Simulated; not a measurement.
# Si₂AsH₇S: geometry optimisation

Aim: relax Si₂AsH₇S at this level.

Program: an electronic-structure code. Level of theory: RKS PBE0-D4/def2-SVP. These are calculated values, not measurements.

### 1 The starting structure

SMILES `[SiH3][SiH2][AsH]S`, 11 atoms, charge 0, spin multiplicity 1.

Atoms are counted from 1 here; the program's logs count them from 0.

Bond lengths: Si1–Si2 2.350 Å, Si1–H5 1.503 Å, Si1–H6 1.507 Å, Si1–H7 1.506 Å, Si2–As3 2.404 Å, Si2–H8 1.506 Å, Si2–H9 1.510 Å, As3–S4 2.293 Å, As3–H10 1.545 Å, S4–H11 1.364 Å. Angles: Si2–Si1–H5 110.0°, Si2–Si1–H6 111.5°, Si2–Si1–H7 108.3°, H5–Si1–H6 109.1°, H5–Si1–H7 109.1°, H6–Si1–H7 108.8°, Si1–Si2–As3 111.8°, Si1–Si2–H8 112.1°, Si1–Si2–H9 110.2°, As3–Si2–H8 106.2°, As3–Si2–H9 108.0°, H8–Si2–H9 108.4°, Si2–As3–S4 94.0°, Si2–As3–H10 92.3°, S4–As3–H10 95.3°, As3–S4–H11 92.8°.

As a file:

```mol
AsH7SSi2
  3D, bonds by distance, orders not assigned

 11 10  0  0  0  0  0  0  0  0999 V2000
   -0.8860    1.5707   -0.1288 Si  0  0
    0.0777   -0.0809    1.2364 Si  0  0
    1.5917   -1.4834    0.0043 As  0  0
    0.0875   -1.9058   -1.6743 S   0  0
   -1.5718    0.9315   -1.3041 H   0  0
   -1.8857    2.4016    0.6326 H   0  0
    0.2127    2.4711   -0.6302 H   0  0
   -0.9567   -0.9999    1.8305 H   0  0
    0.8488    0.5609    2.3655 H   0  0
    2.2470   -0.2712   -0.6932 H   0  0
    0.3002   -3.2516   -1.6180 H   0  0
  1  2  8  0
  1  5  8  0
  1  6  8  0
  1  7  8  0
  2  3  8  0
  2  8  8  0
  2  9  8  0
  3  4  8  0
  3 10  8  0
  4 11  8  0
M  END
```

### 2 Relaxation

input.yaml

```yaml
crystal:
  periodic: [false, false, false]
  atoms:
    - { symbol: Si, position_ang: [-0.886003, 1.570731, -0.128824] }
    - { symbol: Si, position_ang: [0.07773, -0.080938, 1.236353] }
    - { symbol: As, position_ang: [1.591684, -1.483388, 0.004279] }
    - { symbol: S, position_ang: [0.087533, -1.905816, -1.674343] }
    - { symbol: H, position_ang: [-1.571789, 0.93153, -1.304144] }
    - { symbol: H, position_ang: [-1.885704, 2.401639, 0.632623] }
    - { symbol: H, position_ang: [0.212658, 2.471086, -0.630155] }
    - { symbol: H, position_ang: [-0.95671, -0.999912, 1.830504] }
    - { symbol: H, position_ang: [0.848764, 0.560942, 2.365528] }
    - { symbol: H, position_ang: [2.247, -0.271152, -0.693235] }
    - { symbol: H, position_ang: [0.300238, -3.251624, -1.617986] }
basis:
  gaussian: { orbitals: def2-SVP }
hamiltonian:
  xc: pbe0
  dispersion: d4
output:
  forces: true
relax:
  f_tol: 0.003
  max_steps: 120
```

On the command line:

```console
$ dft run input.yaml --threads 1 --pin off --max-ram 2560MiB --backend cpu --events-out ev --progress --plain --runs-dir out
```

What it wrote:

```text
Warning: RAYON_NUM_THREADS=1 ignored (pool sized by the plan → 1); use --threads N
The last accepted step is kept in <dir> (removed where the run ends without a failure and the disk answers)
Engine: dft, x86_64-unknown-linux-gnu
Functional definition: PBE0
  parameter a = 0.25
  parameter kappa = 0.804
  parameter beta = 0.06672455060314922
  exchange = (1 - a)*pbe_x(kappa = kappa, mu = beta*pi^2/3) + a*exact_x
  correlation = pbe_c(beta = beta)
1241 factors; integrals over basis functions are off by at most 2.2e-4 eV
mean field evaluation 1: about -87512.1145 eV, gradient 1.4e1 eV
mean field evaluation 2: about -87512.1588 eV, gradient 1.4e1 eV
mean field evaluation 4: about -87512.6388 eV, gradient 3.6e-1 eV
mean field evaluation 8: about -87512.6423 eV, gradient 3.7e-2 eV
mean field -87512.64232157 eV, -3216.0302871184 hartree, gradient 2.5e-5 eV, S^2 0.000000; 0 other end points of the search recorded, 0 dependent functions left out
the calculation of the forces begins
reference -87512.64235053 eV, -3216.0302881824 hartree; 42, 42 occupied and 79, 79 virtual orbitals, 1241 factors
relax step   1: F+E_penalty+E_count = -87512.93403442 eV  Δ(F+E_penalty+E_count) = +0.000e0 eV  max|allowed force component| = 3.439e-1 eV/Å  Δτ_max = 0.0000 Å  (25 SCF iters, accepted)
these checks for a lower state are left out or cut short: starts, cluster_reference, orbital_swaps, neighbouring_geometries, increment
1241 factors; integrals over basis functions are off by at most 2.5e-4 eV
mean field evaluation 16: about -87512.6441 eV, gradient 1.8e0 eV
mean field -87512.65433260 eV, -3216.0307285153 hartree, gradient 6.8e-5 eV, S^2 0.000000; 0 other end points of the search recorded, 0 dependent functions left out
the calculation of the forces begins
reference -87512.65436151 eV, -3216.0307295777 hartree; 42, 42 occupied and 79, 79 virtual orbitals, 1241 factors
relax step   2: F+E_penalty+E_count = -87512.94850673 eV  Δ(F+E_penalty+E_count) = -1.447e-2 eV  max|allowed force component| = 1.377e-1 eV/Å  Δτ_max = 0.0358 Å  (26 SCF iters, accepted)
these checks for a lower state are left out or cut short: starts, cluster_reference, orbital_swaps, neighbouring_geometries, increment
1241 factors; integrals over basis functions are off by at most 2.5e-4 eV
mean field -87512.65606165 eV, -3216.0307920569 hartree, gradient 6.8e-5 eV, S^2 0.000000; 0 other end points of the search recorded, 0 dependent functions left out
the calculation of the forces begins
reference -87512.65609051 eV, -3216.0307931174 hartree; 42, 42 occupied and 79, 79 virtual orbitals, 1241 factors
relax step   3: F+E_penalty+E_count = -87512.95008545 eV  Δ(F+E_penalty+E_count) = -1.579e-3 eV  max|allowed force component| = 9.092e-2 eV/Å  Δτ_max = 0.0301 Å  (25 SCF iters, accepted)
these checks for a lower state are left out or cut short: starts, cluster_reference, orbital_swaps, neighbouring_geometries, increment
1241 factors; integrals over basis functions are off by at most 2.5e-4 eV
mean field -87512.65661759 eV, -3216.0308124873 hartree, gradient 7.2e-5 eV, S^2 0.000000; 0 other end points of the search recorded, 0 dependent functions left out
the calculation of the forces begins
reference -87512.65664647 eV, -3216.0308135488 hartree; 42, 42 occupied and 79, 79 virtual orbitals, 1241 factors
relax step   4: F+E_penalty+E_count = -87512.95029113 eV  Δ(F+E_penalty+E_count) = -2.057e-4 eV  max|allowed force component| = 8.857e-2 eV/Å  Δτ_max = 0.0419 Å  (24 SCF iters, accepted)
these checks for a lower state are left out or cut short: starts, cluster_reference, orbital_swaps, neighbouring_geometries, increment
1241 factors; integrals over basis functions are off by at most 2.5e-4 eV
mean field evaluation 32: about -87512.6536 eV, gradient 1.6e-3 eV
mean field -87512.65750566 eV, -3216.0308451233 hartree, gradient 6.7e-5 eV, S^2 0.000000; 0 other end points of the search recorded, 0 dependent functions left out
the calculation of the forces begins
reference -87512.65753458 eV, -3216.0308461862 hartree; 42, 42 occupied and 79, 79 virtual orbitals, 1241 factors
relax step   5: F+E_penalty+E_count = -87512.95098442 eV  Δ(F+E_penalty+E_count) = -6.933e-4 eV  max|allowed force component| = 3.859e-2 eV/Å  Δτ_max = 0.0226 Å  (27 SCF iters, accepted)
these checks for a lower state are left out or cut short: starts, cluster_reference, orbital_swaps, neighbouring_geometries, increment
1241 factors; integrals over basis functions are off by at most 2.5e-4 eV
mean field -87512.65776049 eV, -3216.0308544882 hartree, gradient 6.9e-5 eV, S^2 0.000000; 0 other end points of the search recorded, 0 dependent functions left out
the calculation of the forces begins
reference -87512.65778940 eV, -3216.0308555504 hartree; 42, 42 occupied and 79, 79 virtual orbitals, 1241 factors
relax step   6: F+E_penalty+E_count = -87512.95131474 eV  Δ(F+E_penalty+E_count) = -3.303e-4 eV  max|allowed force component| = 1.050e-2 eV/Å  Δτ_max = 0.0281 Å  (25 SCF iters, accepted)
these checks for a lower state are left out or cut short: starts, cluster_reference, orbital_swaps, neighbouring_geometries, increment
1241 factors; integrals over basis functions are off by at most 2.5e-4 eV
mean field -87512.65792711 eV, -3216.0308606113 hartree, gradient 1.4e-5 eV, S^2 0.000000; 0 other end points of the search recorded, 0 dependent functions left out
the calculation of the forces begins
reference -87512.65795603 eV, -3216.0308616740 hartree; 42, 42 occupied and 79, 79 virtual orbitals, 1241 factors
relax step   7: F+E_penalty+E_count = -87512.95151557 eV  Δ(F+E_penalty+E_count) = -2.008e-4 eV  max|allowed force component| = 7.876e-3 eV/Å  Δτ_max = 0.0165 Å  (23 SCF iters, accepted)
these checks for a lower state are left out or cut short: starts, cluster_reference, orbital_swaps, neighbouring_geometries, increment
1241 factors; integrals over basis functions are off by at most 2.6e-4 eV
mean field -87512.65800539 eV, -3216.0308634879 hartree, gradient 7.0e-6 eV, S^2 0.000000; 0 other end points of the search recorded, 0 dependent functions left out
the calculation of the forces begins
reference -87512.65803431 eV, -3216.0308645509 hartree; 42, 42 occupied and 79, 79 virtual orbitals, 1241 factors
relax step   8: F+E_penalty+E_count = -87512.95155874 eV  Δ(F+E_penalty+E_count) = -4.316e-5 eV  max|allowed force component| = 8.990e-3 eV/Å  Δτ_max = 0.0159 Å  (23 SCF iters, accepted)
these checks for a lower state are left out or cut short: starts, cluster_reference, orbital_swaps, neighbouring_geometries, increment
1241 factors; integrals over basis functions are off by at most 2.6e-4 eV
mean field -87512.65803866 eV, -3216.0308647107 hartree, gradient 1.2e-5 eV, S^2 0.000000; 0 other end points of the search recorded, 0 dependent functions left out
the calculation of the forces begins
reference -87512.65806759 eV, -3216.0308657739 hartree; 42, 42 occupied and 79, 79 virtual orbitals, 1241 factors
relax step   9: F+E_penalty+E_count = -87512.95158559 eV  Δ(F+E_penalty+E_count) = -2.686e-5 eV  max|allowed force component| = 1.464e-2 eV/Å  Δτ_max = 0.0164 Å  (23 SCF iters, accepted)
these checks for a lower state are left out or cut short: starts, cluster_reference, orbital_swaps, neighbouring_geometries, increment
1241 factors; integrals over basis functions are off by at most 2.6e-4 eV
mean field evaluation 64: about -87512.6581 eV, gradient 8.7e-6 eV
mean field -87512.65807420 eV, -3216.0308660168 hartree, gradient 8.7e-6 eV, S^2 0.000000; 0 other end points of the search recorded, 0 dependent functions left out
the calculation of the forces begins
reference -87512.65810314 eV, -3216.0308670801 hartree; 42, 42 occupied and 79, 79 virtual orbitals, 1241 factors
relax step  10: F+E_penalty+E_count = -87512.95160408 eV  Δ(F+E_penalty+E_count) = -1.849e-5 eV  max|allowed force component| = 1.418e-2 eV/Å  Δτ_max = 0.0087 Å  (23 SCF iters, accepted)
these checks for a lower state are left out or cut short: starts, cluster_reference, orbital_swaps, neighbouring_geometries, increment
1241 factors; integrals over basis functions are off by at most 2.6e-4 eV
mean field -87512.65807691 eV, -3216.0308661162 hartree, gradient 7.8e-6 eV, S^2 0.000000; 0 other end points of the search recorded, 0 dependent functions left out
the calculation of the forces begins
reference -87512.65810585 eV, -3216.0308671797 hartree; 42, 42 occupied and 79, 79 virtual orbitals, 1241 factors
relax step  11: F+E_penalty+E_count = -87512.95162764 eV  Δ(F+E_penalty+E_count) = -2.355e-5 eV  max|allowed force component| = 1.066e-2 eV/Å  Δτ_max = 0.0148 Å  (24 SCF iters, accepted)
these checks for a lower state are left out or cut short: starts, cluster_reference, orbital_swaps, neighbouring_geometries, increment
1241 factors; integrals over basis functions are off by at most 2.6e-4 eV
mean field -87512.65806060 eV, -3216.0308655170 hartree, gradient 1.2e-5 eV, S^2 0.000000; 0 other end points of the search recorded, 0 dependent functions left out
the calculation of the forces begins
reference -87512.65808955 eV, -3216.0308665808 hartree; 42, 42 occupied and 79, 79 virtual orbitals, 1241 factors
relax step  12: F+E_penalty+E_count = -87512.95164325 eV  Δ(F+E_penalty+E_count) = -1.561e-5 eV  max|allowed force component| = 6.190e-3 eV/Å  Δτ_max = 0.0115 Å  (22 SCF iters, accepted)
these checks for a lower state are left out or cut short: starts, cluster_reference, orbital_swaps, neighbouring_geometries, increment
1241 factors; integrals over basis functions are off by at most 2.6e-4 eV
mean field -87512.65800168 eV, -3216.0308633518 hartree, gradient 1.4e-5 eV, S^2 0.000000; 0 other end points of the search recorded, 0 dependent functions left out
the calculation of the forces begins
reference -87512.65803063 eV, -3216.0308644157 hartree; 42, 42 occupied and 79, 79 virtual orbitals, 1241 factors
relax step  13: F+E_penalty+E_count = -87512.95165362 eV  Δ(F+E_penalty+E_count) = -1.037e-5 eV  max|allowed force component| = 5.373e-3 eV/Å  Δτ_max = 0.0089 Å  (23 SCF iters, accepted)
these checks for a lower state are left out or cut short: starts, cluster_reference, orbital_swaps, neighbouring_geometries, increment
1241 factors; integrals over basis functions are off by at most 2.6e-4 eV
mean field -87512.65798995 eV, -3216.0308629208 hartree, gradient 1.2e-5 eV, S^2 0.000000; 0 other end points of the search recorded, 0 dependent functions left out
the calculation of the forces begins
reference -87512.65801890 eV, -3216.0308639846 hartree; 42, 42 occupied and 79, 79 virtual orbitals, 1241 factors
relax step  14: F+E_penalty+E_count = -87512.95166082 eV  Δ(F+E_penalty+E_count) = -7.202e-6 eV  max|allowed force component| = 5.369e-3 eV/Å  Δτ_max = 0.0045 Å  (23 SCF iters, accepted)
these checks for a lower state are left out or cut short: starts, cluster_reference, orbital_swaps, neighbouring_geometries, increment
1241 factors; integrals over basis functions are off by at most 2.6e-4 eV
mean field -87512.65800644 eV, -3216.0308635264 hartree, gradient 1.3e-5 eV, S^2 0.000000; 0 other end points of the search recorded, 0 dependent functions left out
the calculation of the forces begins
reference -87512.65803538 eV, -3216.0308645903 hartree; 42, 42 occupied and 79, 79 virtual orbitals, 1241 factors
relax step  15: F+E_penalty+E_count = -87512.95166259 eV  Δ(F+E_penalty+E_count) = -1.765e-6 eV  max|allowed force component| = 3.850e-3 eV/Å  Δτ_max = 0.0008 Å  (20 SCF iters, accepted)
these checks for a lower state are left out or cut short: starts, cluster_reference, orbital_swaps, neighbouring_geometries, increment
1241 factors; integrals over basis functions are off by at most 2.6e-4 eV
mean field evaluation 96: about -87512.6580 eV, gradient 2.5e-5 eV
mean field -87512.65803067 eV, -3216.0308644170 hartree, gradient 2.5e-5 eV, S^2 0.000000; 0 other end points of the search recorded, 0 dependent functions left out
the calculation of the forces begins
reference -87512.65805962 eV, -3216.0308654809 hartree; 42, 42 occupied and 79, 79 virtual orbitals, 1241 factors
relax step  16: F+E_penalty+E_count = -87512.95166448 eV  Δ(F+E_penalty+E_count) = -1.897e-6 eV  max|allowed force component| = 6.585e-4 eV/Å  Δτ_max = 0.0013 Å  (19 SCF iters, accepted)
1241 factors; integrals over basis functions are off by at most 2.6e-4 eV
mean field -87512.65803067 eV, -3216.0308644170 hartree, gradient 2.5e-5 eV, S^2 0.000000; 1 other end points of the search recorded, 0 dependent functions left out
the calculation of the forces begins
reference -87512.65805962 eV, -3216.0308654809 hartree; 42, 42 occupied and 79, 79 virtual orbitals, 1241 factors
Total energy: -87512.95169343 eV, -3216.0416563246 hartree
Atom 0 at    -0.896818     1.554290    -0.137240 Å, force     0.000203    -0.000092    -0.000659 eV/Å
Atom 1 at     0.067281    -0.076269     1.242087 Å, force    -0.000064    -0.000610     0.000515 eV/Å
Atom 2 at     1.551188    -1.497932     0.039126 Å, force    -0.000132     0.000014     0.000397 eV/Å
Atom 3 at     0.083742    -1.870223    -1.647843 Å, force    -0.000071    -0.000096    -0.000251 eV/Å
Atom 4 at    -1.651917     0.906224    -1.250091 Å, force    -0.000209     0.000099    -0.000087 eV/Å
Atom 5 at    -1.826382     2.428720     0.643223 Å, force     0.000145     0.000105     0.000136 eV/Å
Atom 6 at     0.197643     2.398069    -0.709257 Å, force    -0.000141     0.000023     0.000107 eV/Å
Atom 7 at    -0.965886    -0.962329     1.860144 Å, force    -0.000143     0.000082    -0.000055 eV/Å
Atom 8 at     0.858396     0.573046     2.336983 Å, force     0.000285     0.000125     0.000180 eV/Å
Atom 9 at     2.272546    -0.324145    -0.623071 Å, force     0.000106     0.000425    -0.000254 eV/Å
Atom 10 at     0.375607    -3.186352    -1.733460 Å, force     0.000022    -0.000076    -0.000030 eV/Å
Dipole moment:     0.103801    -0.055438     0.106444 e Å
```

It took 2.2 min on 1 thread of Intel Xeon Platinum 8488C (Sapphire Rapids), shared host; peak memory 0.34 GiB.

Step by step:

```
step  energy from step 1 (eV)  largest force component (eV/Å)
   1                   0.0000                          0.3439
   2                  -0.0145                          0.1377
   3                  -0.0161                          0.0909
   4                  -0.0163                          0.0886
   5                  -0.0169                          0.0386
   6                  -0.0173                          0.0105
   7                  -0.0175                          0.0079
   8                  -0.0175                          0.0090
   9                  -0.0176                          0.0146
  10                  -0.0176                          0.0142
  11                  -0.0176                          0.0107
  12                  -0.0176                          0.0062
  13                  -0.0176                          0.0054
  14                  -0.0176                          0.0054
  15                  -0.0176                          0.0039
  16                  -0.0176                          0.0007
```

Bond lengths before and after, largest changes first:

```
   bond  before (Å)  after (Å)  change (Å)
 As3–S4       2.293      2.267      -0.026
Si2–As3       2.404      2.381      -0.022
As3–H10       1.545      1.529      -0.016
 S4–H11       1.364      1.351      -0.013
 Si2–H9       1.510      1.499      -0.012
 Si2–H8       1.506      1.495      -0.011
 Si1–H7       1.506      1.496      -0.011
 Si1–H6       1.507      1.496      -0.011
```

### 3 Summary of results

```
             quantity      value
        energy gained  0.0176 eV
root mean square move    0.078 Å
        dipole moment     0.76 D
```

In words: Bond lengths: Si1–Si2 2.343 Å, Si1–H5 1.493 Å, Si1–H6 1.496 Å, Si1–H7 1.496 Å, Si2–As3 2.381 Å, Si2–H8 1.495 Å, Si2–H9 1.499 Å, As3–S4 2.267 Å, As3–H10 1.529 Å, S4–H11 1.351 Å. Angles: Si2–Si1–H5 110.2°, Si2–Si1–H6 110.8°, Si2–Si1–H7 108.5°, H5–Si1–H6 109.2°, H5–Si1–H7 109.3°, H6–Si1–H7 108.9°, Si1–Si2–As3 112.0°, Si1–Si2–H8 111.8°, Si1–Si2–H9 110.2°, As3–Si2–H8 106.6°, As3–Si2–H9 107.4°, H8–Si2–H9 108.6°, Si2–As3–S4 94.0°, Si2–As3–H10 93.1°, S4–As3–H10 96.3°, As3–S4–H11 93.9°. No frequencies were computed here.
